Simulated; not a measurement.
# LaN3F: a trial structure relaxed

Aim: relax a trial structure of LaN3F and see where it ends.

Computed with an electronic-structure code (DFT PBE, scalar-relativistic, plane waves, PAW, unless a step's input says otherwise).

## Step 1: The system as given

The structure is cubic, space group Pm-3m (No. 221). The conventional cell has a = 3.918 Å, b = 3.918 Å, c = 3.918 Å, α = 90.00°, β = 90.00°, γ = 90.00°. La (site symmetry m-3m) is surrounded by 12 N at 2.77 Å. Around N (site symmetry 4/mmm) lie 2 F at 1.96 Å and 4 La at 2.77 Å and 8 N at 2.77 Å. F (site symmetry m-3m) has 6 N at 1.96 Å as nearest neighbours.

Structure file:

```cif
data_structure
_symmetry_space_group_name_H-M 'P 1'
_symmetry_Int_Tables_number 1
_cell_length_a 3.9184
_cell_length_b 3.9184
_cell_length_c 3.9184
_cell_angle_alpha 90.000
_cell_angle_beta 90.000
_cell_angle_gamma 90.000
_cell_volume 60.16
loop_
_atom_site_label
_atom_site_type_symbol
_atom_site_fract_x
_atom_site_fract_y
_atom_site_fract_z
_atom_site_occupancy
La1 La 0.00000 0.00000 0.00000 1
N1 N 0.50000 0.50000 0.00000 1
N2 N 0.00000 0.50000 0.50000 1
N3 N 0.50000 0.00000 0.50000 1
F1 F 0.50000 0.50000 0.50000 1
```

Recipe of the guess: species swapped into a database cell of KIO3 (Pm-3m, No. 221), with La on the K sites, F on the I sites and N on the O sites. The dimensions are guesses.

## Step 2: The guess as it stands, on a coarse mesh

Contents of input.yaml:

```yaml
crystal:
  lattice:
    - [3.91838565, 0.0, 0.0]
    - [0.0, 3.91838565, 0.0]
    - [0.0, 0.0, 3.91838565]
  atoms:
    - { symbol: La, position: [0.0, 0.0, 0.0] }
    - { symbol: "N", position: [0.5, 0.5, 0.0] }
    - { symbol: "N", position: [0.0, 0.5, 0.5] }
    - { symbol: "N", position: [0.5, 0.0, 0.5] }
    - { symbol: F, position: [0.5, 0.5, 0.5] }
basis:
  ecutwfc: 420
kpoints:
  mp_grid: { grid: [4, 4, 4] }
hamiltonian:
  xc: pbe
scf:
  occupations: { method: gaussian, width: 0.1 }
  lower_state_search: "off"
output:
  forces: true
  stress: true
  eigenvalues: true
```

Launch:

```console
$ dft run input.yaml --threads 1 --pin off --max-ram 2560MiB --backend cpu --events-out ev --progress --plain --runs-dir out
```

Log, shortened:

```text
Warning: RAYON_NUM_THREADS=1 ignored (pool sized by the plan → 1); use --threads N
[...]
Pseudopotentials: kind: paw
Pseudopotential: La, paw, valence charge 11, recommended cutoff 420 eV (normal), La.paw
Pseudopotential: N, paw, valence charge 5, recommended cutoff 420 eV (normal), N.paw
Pseudopotential: F, paw, valence charge 7, recommended cutoff 420 eV (normal), F.paw
Functional definition: PBE
[...]
Crystal: 5 atoms, lattice volume = 60.162 Å³
Basis set: ecut = 420 eV, 1189 PW (Γ), exchange–correlation on 54×54×54 points (8 copies of the dense FFT grid, shifted against one another)
Bands: 22, of which v1, the nominal top of the filled ones, is band 17 counted from 1 (16 counted from 0)
Symmetry: 48 space group operations
Space group: Pm-3m (ITA 221), of the structure as read, at distance tolerance 3.9e-5 Å
k-points: 10 of 64
[...]
SCF iter   1: F=—  HF=-8201.519887 eV  |F-HF|=—  |Δ(HF+E_count)|=         —  Δρ=1.62e-2  dr2=8.56e-2  ethr=1.77e-3  ⟨swp⟩=4.0  Hψ=874  notcnv=0
[...]
SCF iter   6: F=-8201.504763 eV  HF=-8201.504763 eV  |F-HF|=8.30e-8  |Δ(HF+E_count)|=   1.27e-6  Δρ=2.03e-5  dr2=8.83e-8  ethr=3.03e-10  ⟨swp⟩=5.5  Hψ=1025  notcnv=0
[...]
SCF converged after 6 iterations
Free energy (F): -8201.504763 eV
[...]
E sigma→0 (E₀):  -8201.492037 eV
Entropy (-TS):   -0.025452 eV (-5.090 meV/atom)
Fermi energy:    9.468845 eV
[...]
--- Forces (eV/Å), atoms counted from 1 ---
  atom   1  La    -0.00000000     0.00000000     0.00000000
  atom   2  N      0.00000000     0.00000000     0.00000000
  atom   3  N      0.00000000     0.00000000     0.00000000
  atom   4  N      0.00000000    -0.00000000    -0.00000000
  atom   5  F      0.00000000    -0.00000000     0.00000000
[...]
--- Stress (GPa, compression-positive) ---
        1.204436       0.000000       0.000000
        0.000000       1.204436       0.000000
        0.000000       0.000000       1.204436
  P = ⅓ Tr σ = 1.2044 GPa (12.044 kbar)
--- Band table (eV; the first three rows and the last of 10) ---
  k-point 0: bands = ["-21.1648", "-15.2223", "-4.7591", "-4.7591", "-4.7591", "-3.2944", "-2.2920", "-2.2920", "1.9955", "1.9955", "1.9955", "8.7218", "8.7218", "8.7218", "9.1730", "9.1730", "9.1730", "12.3048", "12.3048", "12.3048", "12.9670", "12.9670"]
[...]
```

It took 1.6 s on 1 thread of Intel Xeon at 2.70GHz, shared host; peak memory 0.33 GiB.

Read-out: pressure 1.2 GPa, largest force 0.00 eV/Å, gap on this mesh none (metal). The coarse relaxation is skipped.

(Continued in part 2 of 2.)
